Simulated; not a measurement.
MoSe:

```
Mo Se
1.0
     0.00000    2.89288    2.89288
     2.89288    0.00000    2.89288
     2.89288    2.89288    0.00000
Mo Se
1 1
Direct
  0.00000 0.00000 0.00000
  0.50000 0.50000 0.50000
```

The cell was built by a generator and needn't be a form met in nature.

* Program: an electronic-structure code
* Task: relaxation of cell and atoms
* Functional: HSE03
* Potentials or basis: built-in PAW
* Cutoff: 420 eV (not typed: the program's choice for these potentials)
* k mesh: 4 × 4 × 4
* Occupations: fermi-dirac, width 0.05 eV
* Spin: no spin polarisation

At the start: volume 24.21 Å³/atom.

Problem. Where does the relaxation end?

Solution. It ends after 6 steps and the volume is 17.13 Å³/atom (-29.2 %); space group Fm-3m (No. 225, to 0.05 Å).

The path:
```
step  energy change (eV)  largest force (eV/Å)  volume (Å³)
   1              0.0000                0.0000        48.42
   2             -0.9273                0.0000        41.68
   3             -1.4478                0.0000        35.59
   4             -1.4659                0.0000        33.63
   5             -1.4718                0.0000        34.26
   6             -1.4701                0.0000        34.26
```

Final structure:
```
CELL_PARAMETERS angstrom
0.00000 2.57782 2.57782
2.57782 0.00000 2.57782
2.57782 2.57782 0.00000
ATOMIC_POSITIONS crystal
Mo 0.00000 0.00000 0.00000
Se 0.50000 0.50000 0.50000
```

Caveat: the k mesh is coarse (spacing up to 0.47 Å⁻¹), so the values aren't converged, least of all with exact exchange; the volume moved by over 15 %; the plane-wave basis is chosen anew once the cell has moved, so the energies of steps on either side of that aren't comparable; the PAW data sets come from PBE, with cores solved anew for the run's functional, which leaves a small shift of forces and pressure.

Run time: the HSE03 cell relaxation behind this (2 atoms in its input) took 2 min of wall time on one NVIDIA H100 GPU, with 2 threads of AMD EPYC 7R13 (Zen 3). The host was shared, so the time is rough. The program was a development build.
